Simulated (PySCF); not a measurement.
# ethyldimethoxyborane (C4H11BO2): runs on many settings, part 3 of 3

PySCF 2.14.0. Atoms count from 0. The steps go on from the part before.

## 6. Indirect couplings: wB97X/6-31G in chloroform

Job settings and geometry (Å):

```
{"job": {"kind": "j", "xc": "wB97X", "basis": "6-31G", "solvent": "chloroform", "scf": {"aux": "def2-qzvpp-jkfit"}}, "charge": 0, "multiplicity": 1}
C     -0.540501     2.376890    -0.086302
C      0.518528     1.276331    -0.117221
B     -0.071212    -0.201158    -0.316706
O      0.709309    -1.322855    -0.364907
C      2.107813    -1.298771    -0.254121
O     -1.404858    -0.342768    -0.453235
C     -2.035942    -1.590894    -0.632730
H     -0.081179     3.354782     0.046955
H     -1.237065     2.204419     0.729098
H     -1.106139     2.380082    -1.013561
H      1.230071     1.492532    -0.919589
H      1.095687     1.314749     0.811284
H      2.556936    -0.695506    -1.048374
H      2.460390    -2.327703    -0.341169
H      2.418998    -0.890529     0.711729
H     -2.891969    -1.439858    -1.292845
H     -1.351620    -2.320279    -1.068038
H     -2.386004    -1.963148     0.333315
```

With the program's defaults for keys left out, this is: wB97X/6-31G indirect spin-spin coupling, non-relativistic, IEF-PCM chloroform.

Output:

```text
final grid: 137552 points
cycle   1  E = -334.1293558123  dE =  1.099e+00  |g| = 7.512e-01  |ddm| = 3.594e+00
cycle   2  E = -334.1441334309  dE = -1.478e-02  |g| = 7.740e-01  |ddm| = 1.094e+00
cycle   3  E = -334.2498583422  dE = -1.057e-01  |g| = 3.598e-02  |ddm| = 5.229e-01
cycle   4  E = -334.2502924806  dE = -4.341e-04  |g| = 2.005e-02  |ddm| = 6.572e-02
cycle   5  E = -334.2503999984  dE = -1.075e-04  |g| = 2.293e-03  |ddm| = 2.052e-02
cycle   6  E = -334.2504025911  dE = -2.593e-06  |g| = 1.239e-03  |ddm| = 6.419e-03
cycle   7  E = -334.2504029268  dE = -3.357e-07  |g| = 3.715e-04  |ddm| = 1.356e-03
cycle   8  E = -334.2504029782  dE = -5.138e-08  |g| = 6.645e-05  |ddm| = 8.215e-04
cycle   9  E = -334.2504029806  dE = -2.390e-09  |g| = 2.007e-05  |ddm| = 1.668e-04
cycle  10  E = -334.2504029808  dE = -1.860e-10  |g| = 6.732e-06  |ddm| = 4.732e-05
converged SCF energy = -334.2504029808

Indirect spin-spin couplings (Hz)
  i      j    bonds     total        FC       PSO       DSO        SD
  0 C    1 C    1     41.425    40.951     0.295     0.180         -
  0 C    2 B    2     -2.693    -2.700    -0.024     0.055    -0.025
  0 C    3 O    3     -0.246    -0.271    -0.004     0.029         -
  0 C    4 C    4      0.625     0.653     0.018    -0.046         -
  0 C    5 O    3     -2.103    -2.109     0.032    -0.026         -
  0 C    7 H    1    130.630   128.713     1.202     0.715         -
  0 C    8 H    1    131.463   129.589     1.109     0.765         -
  0 C    9 H    1    131.466   129.594     1.106     0.766         -
  0 C   10 H    2     -4.001    -4.084     0.236    -0.153         -
  0 C   11 H    2     -3.950    -4.033     0.236    -0.153         -
  1 C    2 B    1     82.618    82.908    -0.940     0.354     0.296
  1 C    3 O    2     -0.043    -0.485     0.452    -0.009         -
  1 C    4 C    3      2.402     2.374     0.002     0.027         -
  1 C    5 O    2    -12.304   -12.533     0.246    -0.018         -
  1 C    6 C    3      2.419     2.487     0.008    -0.075         -
  1 C    7 H    2     -3.396    -3.411     0.199    -0.184         -
  1 C    8 H    2     -3.643    -3.766     0.254    -0.131         -
  1 C    9 H    2     -3.645    -3.769     0.255    -0.131         -
  1 C   10 H    1    126.422   124.028     1.414     0.981         -
  1 C   11 H    1    126.436   124.044     1.413     0.980         -
  1 C   12 H    4      0.298     0.144    -0.042     0.195         -
  1 C   13 H    4     -0.242    -0.052     0.112    -0.302         -
  1 C   14 H    4      0.266     0.118    -0.040     0.188         -
  1 C   15 H    4     -0.617    -0.446     0.090    -0.261         -
  1 C   16 H    4     -0.407    -0.247     0.075    -0.235         -
  1 C   17 H    4     -0.651    -0.501     0.081    -0.232         -
  2 B    3 O    1    -18.500   -22.451     4.237    -0.213    -0.072
  2 B    4 C    2      0.528     0.717    -0.133    -0.052    -0.004
  2 B    5 O    1    -18.923   -22.665     4.094    -0.213    -0.139
  2 B    6 C    2     -1.565    -1.358    -0.127    -0.068    -0.012
  2 B    7 H    3      8.455     8.615     0.190    -0.359     0.008
  2 B    8 H    3      1.981     1.905    -0.093     0.183    -0.013
  2 B    9 H    3      2.016     1.943    -0.096     0.183    -0.013
  2 B   10 H    2     -4.621    -4.868    -0.089     0.220     0.116
  2 B   11 H    2     -4.687    -4.930    -0.089     0.217     0.115
  2 B   12 H    3      1.072     1.248    -0.192     0.018    -0.002
  2 B   13 H    3      7.145     7.617     0.164    -0.668     0.032
  2 B   14 H    3      0.975     1.158    -0.187     0.007    -0.002
  2 B   15 H    3      4.398     4.862     0.149    -0.631     0.018
  2 B   16 H    3      2.653     2.884    -0.300     0.094    -0.024
  2 B   17 H    3      1.157     1.505    -0.016    -0.325    -0.007
  3 O    4 C    1      6.224     8.159    -1.801    -0.134         -
  3 O    6 C    3     -4.545    -4.647     0.121    -0.019         -
  3 O    8 H    4      0.178     0.090    -0.011     0.099         -
  3 O    9 H    4      0.180     0.089    -0.010     0.100         -
  3 O   10 H    3     -0.058    -0.207     0.152    -0.003         -
  3 O   11 H    3     -0.041    -0.188     0.151    -0.004         -
  3 O   12 H    2     -1.210    -0.634    -0.669     0.093         -
  3 O   13 H    2     -8.750    -8.077    -0.740     0.067         -
  3 O   14 H    2     -1.272    -0.692    -0.672     0.092         -
  3 O   17 H    4      0.261     0.181     0.062     0.018         -
  4 C    5 O    3     -0.552    -0.700     0.100     0.048         -
  4 C    6 C    4      0.159     0.218     0.009    -0.067         -
  4 C   10 H    4      0.336     0.243    -0.064     0.157         -
  4 C   11 H    4      0.347     0.253    -0.064     0.158         -
  4 C   12 H    1    141.384   140.115     0.420     0.849         -
  4 C   13 H    1    145.068   143.864     0.397     0.807         -
  4 C   14 H    1    141.483   140.217     0.418     0.848         -
  4 C   15 H    5     -0.254    -0.032     0.095    -0.316         -
  4 C   16 H    5     -0.165    -0.035     0.019    -0.150         -
  4 C   17 H    5     -0.198    -0.022     0.062    -0.238         -
  5 O    6 C    1      7.948     9.868    -1.785    -0.135         -
  5 O    7 H    4     -0.230    -0.323    -0.050     0.143         -
  5 O    8 H    4     -0.496    -0.440     0.089    -0.146         -
  5 O    9 H    4     -0.508    -0.449     0.092    -0.151         -
  5 O   10 H    3     -1.290    -1.413     0.005     0.118         -
  5 O   11 H    3     -1.403    -1.530     0.005     0.122         -
  5 O   13 H    4      0.389     0.197     0.017     0.175         -
  5 O   15 H    2     -8.040    -7.361    -0.743     0.064         -
  5 O   16 H    2     -0.597    -0.024    -0.655     0.082         -
  5 O   17 H    2     -3.217    -2.554    -0.738     0.075         -
  6 C    7 H    5     -0.208    -0.016     0.103    -0.295         -
  6 C   12 H    5     -0.186    -0.014     0.069    -0.241         -
  6 C   13 H    5     -0.150    -0.028     0.035    -0.158         -
  6 C   15 H    1    143.851   142.615     0.418     0.818         -
  6 C   16 H    1    142.991   141.696     0.406     0.889         -
  6 C   17 H    1    143.227   141.976     0.414     0.836         -
  7 H    8 H    2    -14.558   -13.109     1.032    -2.481         -
  7 H    9 H    2    -14.556   -13.107     1.032    -2.480         -
  7 H   10 H    3      3.754     4.037     0.050    -0.332         -
  7 H   11 H    3      3.665     3.953     0.053    -0.341         -
  7 H   12 H    6     -0.223    -0.019     0.192    -0.396         -
  7 H   13 H    6     -0.582    -0.007     0.372    -0.947         -
  7 H   14 H    6     -0.230    -0.021     0.194    -0.403         -
  7 H   15 H    6     -0.566    -0.001     0.321    -0.886         -
  7 H   16 H    6     -0.622     0.057     0.417    -1.096         -
  7 H   17 H    6     -0.621    -0.021     0.348    -0.948         -
  8 H    9 H    2    -16.077   -14.801     0.964    -2.240         -
  8 H   10 H    3     12.171    13.841     1.005    -2.675         -
  8 H   11 H    3      3.264     3.544     0.068    -0.348         -
  8 H   12 H    6     -0.443     0.025     0.341    -0.809         -
  8 H   13 H    6     -0.589     0.021     0.356    -0.967         -
  8 H   14 H    6     -0.220    -0.014     0.148    -0.354         -
  8 H   15 H    6     -0.298    -0.002     0.079    -0.375         -
  8 H   16 H    6     -0.594     0.042     0.330    -0.967         -
  9 H   10 H    3      3.200     3.484     0.073    -0.357         -
  9 H   11 H    3     12.159    13.829     1.005    -2.675         -
  9 H   12 H    6     -0.220    -0.012     0.150    -0.358         -
  9 H   13 H    6     -0.588     0.022     0.356    -0.966         -
  9 H   14 H    6     -0.446     0.025     0.342    -0.813         -
  9 H   16 H    6     -0.459     0.027     0.227    -0.714         -
  9 H   17 H    6     -0.525    -0.007     0.232    -0.750         -
 10 H   11 H    2    -18.717   -18.021     0.932    -1.629         -
 10 H   12 H    5      1.347     0.167    -0.814     1.993         -
 10 H   13 H    5     -0.398     0.286     0.350    -1.034         -
 10 H   14 H    5      0.558     0.420    -0.142     0.281         -
 10 H   15 H    5     -0.327     0.312     0.314    -0.953         -
 10 H   16 H    5     -0.430     0.090     0.260    -0.780         -
 10 H   17 H    5     -0.466     0.348     0.448    -1.262         -
 11 H   12 H    5      0.574     0.414    -0.156     0.316         -
 11 H   13 H    5     -0.421     0.269     0.353    -1.043         -
 11 H   14 H    5      1.338     0.176    -0.803     1.965         -
 11 H   15 H    5     -0.789     0.030     0.439    -1.258         -
 11 H   16 H    5     -0.645     0.044     0.379    -1.069         -
 11 H   17 H    5      0.175     0.655     0.214    -0.695         -
 12 H   13 H    2    -14.543   -13.086     0.930    -2.388         -
 12 H   14 H    2    -13.903   -12.608     0.894    -2.188         -
 12 H   15 H    6     -0.651    -0.002     0.295    -0.944         -
 12 H   16 H    6     -0.360     0.078     0.130    -0.567         -
 12 H   17 H    6     -0.726     0.032     0.366    -1.124         -
 13 H   14 H    2    -14.582   -13.120     0.934    -2.396         -
 13 H   15 H    6     -0.605     0.036     0.298    -0.939         -
 13 H   17 H    6     -0.446    -0.016     0.154    -0.583         -
 14 H   15 H    6     -0.738     0.058     0.392    -1.188         -
 14 H   16 H    6     -0.680    -0.033     0.268    -0.915         -
 14 H   17 H    6     -0.415     0.033     0.157    -0.606         -
 15 H   16 H    2    -13.638   -12.201     0.912    -2.350         -
 15 H   17 H    2    -14.542   -13.138     1.022    -2.426         -
 16 H   17 H    2    -14.390   -13.105     0.899    -2.184         -
```

Wall time 15 s (1 thread of Intel Xeon Platinum 8375C at 2.90GHz, shared host); peak memory 0.78 GiB.

This basis has no tight s functions, so the Fermi-contact terms are rough.

In short: J(C4,H12) 143.0 Hz, J(C0,H7) 131.2 Hz, J(C1,H10) 126.4 Hz (means over like pairs).

## 7. Run by run: NMR shifts

Isotropic shieldings (ppm) of some atoms, chosen among heavy atoms and hydrogens apart, means over like atoms, with basis size and wall time:

```csv
run,C4,C0,C1,H12,H10,B2,O3,functions,time
BP86/ANO-RCC-VDZP in acetonitrile,134.6,176.9,177.8,27.78,30.69,72.8,223.8,153,38 s
HF/aug-cc-pVDZ,155.7,191.9,194.7,28.57,31.59,93.3,277.7,260,17 s
```

## 8. Comparing the runs: spin-spin couplings

Couplings (Hz), each a mean over the pairs like the one named, with basis size and wall time:

```csv
run,C4–H12,C0–H7,C1–H10,C1–B2,C0–C1,B2–O3,H10–H11,functions,time
PBE0/6-31++G**,153.7,140.3,135.1,94.4,46.8,-22.0,-19.1,192,52 s
wB97X/6-31G in chloroform,143.0,131.2,126.4,82.6,41.4,-18.7,-18.7,85,15 s
```

## 9. Outcome

The summary covers parts 1 to 3.

| quantity | value |
| --- | --- |
| shieldings of C, H, B, O (BP86/ANO-RCC-VDZP, acetonitrile, a mean where the table joins atoms) | C4 134.6, C0 176.9, C1 177.8, H12 27.8, H10 30.7, H7 30.8, B2 72.8, O3 223.8 ppm |
| largest coupling of the table (PBE0/6-31++G**) | ¹J(C,H) C4–H12, 153.7 Hz (mean over like pairs) |
| range of the shielding of O3 (with its like atoms) | 223.8 to 277.7 ppm |
| range of J(C4,H12), mean over like pairs | 143.0 to 153.7 Hz |
| property runs in this session | 5, of which 0 failed and 1 gave unsound results |

In words: Single values in the summary come from the first sound run of each kind (BP86/ANO-RCC-VDZP; PBE0/6-31++G**), which need not be the best level. At BP86/ANO-RCC-VDZP: The widest tensor belongs to O3, O5: span 250 ppm, with a paramagnetic part of -166 ppm. In the run at PBE0/6-31++G**, the largest coupling of the table is C4–H12 (mean over like pairs), 153.7 Hz, of which the Fermi-contact term gives 152.7 Hz. Couplings across rotatable bonds belong to this one conformer; where others are populated, the observed values are averages. In ppm, O3 (with its like atoms) moves most: its shielding spreads over 53.8 ppm, from 223.8 (BP86/ANO-RCC-VDZP in acetonitrile) to 277.7 (HF/aug-cc-pVDZ). The coupling C4–H12, as a mean over pairs of its kind, runs from 143.0 Hz (wB97X/6-31G in chloroform) to 153.7 Hz (PBE0/6-31++G**). Couplings from bases without tight functions are rough.
